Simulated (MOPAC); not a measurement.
# PM6-D3 run of C3H8F2Si (SMILES CC(C)[SiH](F)F)

Aim: the vertical ionisation energy of C3H8F2Si at PM6-D3, from 2 runs. 

Program for the calculation: MOPAC 23.2.5.

10 further runs of the same task are left out: 10 set aside as unsound or not needed.

**1. The molecule**

The species is C3H8F2Si (14 atoms), meant as a singlet with charge 0. SMILES: `CC(C)[SiH](F)F`. The shape was relaxed beforehand at PM6-D3. This is one conformer, not always the lowest.

Bond lengths: C1–C2 1.531 Å, C2–C3 1.538 Å, C2–Si4 1.857 Å, Si4–F5 1.573 Å, Si4–F6 1.575 Å, C1–H7 1.098 Å, C1–H8 1.098 Å, C1–H9 1.098 Å, C2–H10 1.136 Å, C3–H11 1.099 Å, C3–H12 1.098 Å, C3–H13 1.099 Å, Si4–H14 1.437 Å. Some angles: C1–C2–C3 111.1°, C1–C2–Si4 115.7°, C3–C2–Si4 109.8°, C2–Si4–F5 111.7°, C2–Si4–F6 109.6°, F5–Si4–F6 108.1°, C1–C2–H10 108.4°, C3–C2–H10 108.3°, Si4–C2–H10 103.1°, C2–C1–H7 112.1°.

**2. Vibrational wavenumbers at PM6-D3**

Contents of c3h8f2si.mop:

```
PM6-D3 FORCE THERMO(298,398,100) AUX(PRECISION=6) T=10M THREADS=1


C     -1.565374 +1    -0.116956 +1    -0.006758 +1
C     -0.105065 +1     0.053231 +1     0.421723 +1
C      0.626668 +1    -1.299312 +1     0.442343 +1
Si     0.880664 +1     1.288292 +1    -0.553880 +1
F      1.145929 +1     0.790649 +1    -2.021979 +1
F      0.091983 +1     2.649285 +1    -0.632750 +1
H     -1.653160 +1    -0.521171 +1    -1.024350 +1
H     -2.123583 +1     0.828152 +1     0.022147 +1
H     -2.086078 +1    -0.817969 +1     0.658868 +1
H     -0.088291 +1     0.484314 +1     1.472797 +1
H      0.550633 +1    -1.823320 +1    -0.521159 +1
H      0.182300 +1    -1.962704 +1     1.196162 +1
H      1.694078 +1    -1.206287 +1     0.688575 +1
H      2.160000 +1     1.585047 +1     0.030129 +1
```

Launch:

```
$ mopac c3h8f2si.mop
```

c3h8f2si.out:

```text
MOPAC v23.2.5
PM6-D3 CALCULATION RESULTS
[...]
           Empirical Formula: C3 H8 Si F2  =    14 atoms
      MOLECULAR POINT GROUP   :   C1
[...]
 DIPOLE           X         Y         Z       TOTAL
 POINT-CHG.     1.341     1.144    -2.115     2.754
 HYBRID        -1.044     0.057     0.323     1.094
 SUM            0.297     1.201    -1.793     2.178
          GRADIENT NORM =   0.00523
[...]
          ZERO POINT ENERGY      61.605 KCAL/MOL
[...]
 FREQUENCY            35.39         C  1 -- C  2         +12.8% (999.0%)      0.0%
[...]
 FREQUENCY           134.11         C  3 -- H 13         +16.4% (335.3%)     12.1%
[...]
 FREQUENCY          2688.43         C  1 -- H  8         +43.4% ( 67.8%)     97.9%
[...]
 FREQUENCY          2691.85         C  1 -- H  7         +44.0% ( 68.3%)     99.3%
[...]
 FREQUENCY          2776.51         C  3 -- H 12         +35.8% ( 57.7%)     96.4%
[...]
 FREQUENCY          2780.88         C  1 -- H  7         +33.3% ( 55.6%)     95.9%
[...]
   TEMP. (K)   PARTITION FUNCTION   H.O.F.    ENTHALPY  HEAT CAPACITY ENTROPY
                                   KCAL/MOL   CAL/MOLE    CAL/K/MOL  CAL/K/MOL
 298.00  VIB.     0.3133D+03                  3673.9405    23.3510    23.7491
         ROT.     0.2340D+06                   888.2803     2.9808    27.5486
         INT.     0.7330D+08                  4562.2208    26.3318    51.2977
         TRA.     0.1118D+28                  1480.4672     4.9680    40.0047
         TOT.                     -212.693    6042.6879    31.2998    91.3025
 298.00  VIB.     0.3133D+03                  3673.9405    23.3510    23.7491
         ROT.     0.2340D+06                   888.2803     2.9808    27.5486
[...]
           FORCE CONSTANT IN CARTESIAN COORDINATES (Millidynes/A)
    ATOM   CHEMICAL       X               Y               Z
   NUMBER   SYMBOL  FORCE CONSTANT  FORCE CONSTANT  FORCE CONSTANT
      1       C        6.915370        6.347154        6.130435
      2       C        6.972978        6.647055        5.569079
      3       C        6.445055        6.641082        6.102108
      4      Si        5.110089        5.938569        5.891363
      5       F        0.341402        0.813306        2.749796
      6       F        0.777286        2.889903        0.281773
      7       H        1.263520        1.223474        2.908910
      8       H        1.276129        3.562086        0.544871
      9       H        1.198494        1.439895        2.740742
     10       H        0.995500        1.306313        2.858864
[...]
 * JOB ENDED NORMALLY *
[...]
```

It took 0.59 s on 1 thread of Arm Neoverse N1, shared host.

**3. The doublet cation: the energy at PM6-D3**

Contents of input.mop:

```
PM6-D3 CHARGE=1 UHF DOUBLET DISP 1SCF AUX(PRECISION=6) T=10M THREADS=1
C3H8F2Si

C -1.565374 1 -0.116956 1 -0.006758 1
C -0.105065 1 0.053231 1 0.421723 1
C 0.626668 1 -1.299312 1 0.442343 1
Si 0.880664 1 1.288292 1 -0.553880 1
F 1.145929 1 0.790649 1 -2.021979 1
F 0.091983 1 2.649285 1 -0.632750 1
H -1.653160 1 -0.521171 1 -1.024350 1
H -2.123583 1 0.828152 1 0.022147 1
H -2.086078 1 -0.817969 1 0.658868 1
H -0.088291 1 0.484314 1 1.472797 1
H 0.550633 1 -1.823320 1 -0.521159 1
H 0.182300 1 -1.962704 1 1.196162 1
H 1.694078 1 -1.206287 1 0.688575 1
H 2.160000 1 1.585047 1 0.030129 1
```

Launch:

```
$ mopac input.mop
```

input.out:

```text
MOPAC v23.2.5
PM6-D3 CALCULATION RESULTS
[...]
           Empirical Formula: C3 H8 Si F2  =    14 atoms
      MOLECULAR POINT GROUP   :   C1
[...]
     SCF FIELD WAS ACHIEVED
[...]
                              SUM =          7.07550 KCAL/MOL = FINAL HEAT OF FORMATION
          TOTAL ENERGY            =      -1486.52791 EV
          ELECTRONIC ENERGY       =      -4701.14261 EV
          CORE-CORE REPULSION     =       3214.61471 EV
          COSMO AREA              =        138.92 SQUARE ANGSTROMS
          COSMO VOLUME            =        135.39 CUBIC ANGSTROMS
          IONIZATION POTENTIAL    =         16.444342 EV
          ALPHA SOMO LUMO (EV)    =        -16.444 -4.725
          BETA  SOMO LUMO (EV)    =        -17.023 -9.092
          NO. OF ALPHA ELECTRONS  =         19
          NO. OF BETA  ELECTRONS  =         18
          MOLECULAR WEIGHT        =        110.1785         POINT GROUP:  C1
[...]
                             CARTESIAN COORDINATES
   1    C       -1.565374000    -0.116956000    -0.006758000
   2    C       -0.105065000     0.053231000     0.421723000
   3    C        0.626668000    -1.299312000     0.442343000
   4   Si        0.880664000     1.288292000    -0.553880000
   5    F        1.145929000     0.790649000    -2.021979000
   6    F        0.091983000     2.649285000    -0.632750000
   7    H       -1.653160000    -0.521171000    -1.024350000
   8    H       -2.123583000     0.828152000     0.022147000
   9    H       -2.086078000    -0.817969000     0.658868000
  10    H       -0.088291000     0.484314000     1.472797000
  11    H        0.550633000    -1.823320000    -0.521159000
  12    H        0.182300000    -1.962704000     1.196162000
  13    H        1.694078000    -1.206287000     0.688575000
[...]
              NET ATOMIC CHARGES AND DIPOLE CONTRIBUTIONS
  ATOM NO.   TYPE          CHARGE      No. of ELECS.   s-Pop       p-Pop       d-Pop
    1          C          -0.476631        4.4766     1.09401     3.38262
    2          C          -0.098279        4.0983     1.14622     2.95206
    3          C          -0.481491        4.4815     1.09296     3.38853
    4         Si           0.998364        3.0016     0.99019     0.91374     1.09771
    5          F          -0.265482        7.2655     1.92978     5.33570
    6          F          -0.265894        7.2659     1.93020     5.33569
    7          H           0.209389        0.7906     0.79061
    8          H           0.202815        0.7972     0.79718
    9          H           0.235082        0.7649     0.76492
   10          H           0.233742        0.7663     0.76626
   11          H           0.209252        0.7907     0.79075
   12          H           0.232870        0.7671     0.76713
[...]
 DIPOLE           X         Y         Z       TOTAL
 POINT-CHG.     0.222    -3.282     4.709     5.744
 HYBRID        -1.151    -0.469    -0.272     1.272
 SUM           -0.929    -3.751     4.437     5.884
[...]
                    (S**2)  =    0.754063
[...]
 * JOB ENDED NORMALLY *
[...]
```

Wall time 0.06 s (1 thread of Arm Neoverse N1, shared host).

**4. Results**

At PM6-D3:

```
                                          quantity            value
                  run 2, PM6-D3: heat of formation  -212.7 kcal/mol
         run 2, PM6-D3: lowest harmonic wavenumber          35 cm⁻¹
        run 2, PM6-D3: highest harmonic wavenumber        2781 cm⁻¹
                  run 2, PM6-D3: zero-point energy     257.8 kJ/mol
                      doublet cation: total energy     -54.62889 Eh
        doublet cation: HOMO energy (over α and β)        -16.44 eV
        doublet cation: LUMO energy (over α and β)         -9.09 eV
                 doublet cation: dispersion energy    -12.86 kJ/mol
                 doublet cation: heat of formation     7.1 kcal/mol
                              doublet cation: ⟨S²⟩            0.754
vertical ionisation energy (to the doublet cation)         9.530 eV
```

In words: Removing an electron at fixed nuclei costs 9.53 eV (220 kcal/mol). All 36 modes (run 2, PM6-D3) are real, so the shape is a minimum at this level.
